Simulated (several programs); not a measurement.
# Many methods on one cell: Al2GaSb3 (ordering on zincblende)

Al2GaSb3, ordered on the zincblende lattice (P3m1) with 6 atoms a cell, relaxed with r2SCAN in the unnamed code, was computed with several methods. Space group P3m1 (No. 156), trigonal; conventional cell a = 4.361 Å, c = 10.661 Å, 29.26 Å³ an atom. Al is surrounded by 4 Sb at 2.67 Å; Al is surrounded by 4 Sb at 2.67–2.68 Å; Ga is surrounded by 4 Sb at 2.66–2.67 Å; Sb is surrounded by 4 Al at 2.67–2.68 Å; Sb is surrounded by 1 Ga at 2.66 Å and 3 Al at 2.67 Å; Sb is surrounded by 3 Ga at 2.67 Å and 1 Al at 2.67 Å. (Calculated; spin-unpolarised; the phase may be known or hypothetical.)

Space group P3m1 (No. 156). a = 4.361 Å, b = 4.361 Å, c = 10.661 Å, α = 90.00°, β = 90.00°, γ = 120.00°

| atom | site | symmetry | x | y | z |
| --- | --- | --- | --- | --- | --- |
| Al | 1a | 3m. | 0.0000 | 0.0000 | 0.0004 |
| Al | 1c | 3m. | 0.6667 | 0.3333 | 0.6657 |
| Ga | 1b | 3m. | 0.3333 | 0.6667 | 0.3335 |
| Sb | 1c | 3m. | 0.6667 | 0.3333 | 0.9167 |
| Sb | 1b | 3m. | 0.3333 | 0.6667 | 0.5827 |
| Sb | 1a | 3m. | 0.0000 | 0.0000 | 0.2510 |

Gaps and times are for a single point on this cell; volume and bulk modulus come from each method's own relaxation or energy curve at fixed shape, which is too stiff where a cell has free coordinates or axes. Times are rough, from shared hosts (AMD EPYC 9R45 96-Core Processor; Intel Xeon 6975P-C). A dagger marks a closed or tiny gap in a crystal that DFT finds insulating: a failure of the method or a wrong SCF state. A double dagger marks a value from a curve with shape and coordinates held. PM7 (MOPAC): levels, charges or heat of formation failed a check of plausibility, so no values are given. PM6 (MOPAC), PM7 (MOPAC), GFN1-xTB (tblite) treat a cluster of cells at its zone centre, which samples few k points: where these miss a band edge, the gap comes out too large for that reason alone. Gaps from k meshes are read at a limited set of points (mesh, symmetry points, PBE's band edges), so each method's own least gap may be somewhat smaller. xTB and the PM methods were fitted mostly to molecules, and can miss a solid's gap by electronvolts. Minimal bases can be far off for gaps. GLLB-SC's gap includes the derivative discontinuity. d marks a direct gap, i an indirect one (no mark: not told apart), a dash a value that wasn't computed or didn't pass its checks.

```tsv
method	kind	gap (eV)	own volume (Å³/atom)	bulk modulus (GPa)	atoms computed	processor time
light PBE (260 eV, its own mesh)	light plane-wave	0.46 d	–	–	6	3 s
GFN1-xTB (tblite)	tight binding	0.02†	27.78‡	64‡	cluster	–
PM6 (MOPAC)	semi-empirical	5.79	–	–	cluster	–
PBE/SZV (CP2K)	small basis	0.93 d	30.37‡	54‡	6	–
PM7 (MOPAC)	semi-empirical	–	–	–	cluster	–
PBE	semilocal	0.51 d	30.07	48‡	6	–
PBE/DZVP (CP2K)	small basis	0.54 d	30.31‡	47‡	6	–
r2SCAN	semilocal	0.87 d	29.26	55‡	6	–
GLLB-SC (GPAW)	model potential	0.95	–	–	6	–
PBE+SOC	semilocal	0.31 d	–	–	6	–
HSE06	hybrid	1.20 d	–	–	6	–
PBE0	hybrid	1.79 d	–	–	6	–
```

Against HSE06 (1.20 eV) and with closed or daggered gaps left aside, the nearest gap at the points sampled is that of GLLB-SC (GPAW) (-0.25 eV) and the farthest that of PM6 (MOPAC) (+4.59 eV). HSE06 is only a yardstick of convenience, and nearness to it can be luck.

Volumes against r2SCAN's: PBE +2.8 %.

Runs without a result: GFN2-xTB (tblite) (single point).

Only the rows marked +SOC include spin-orbit coupling.
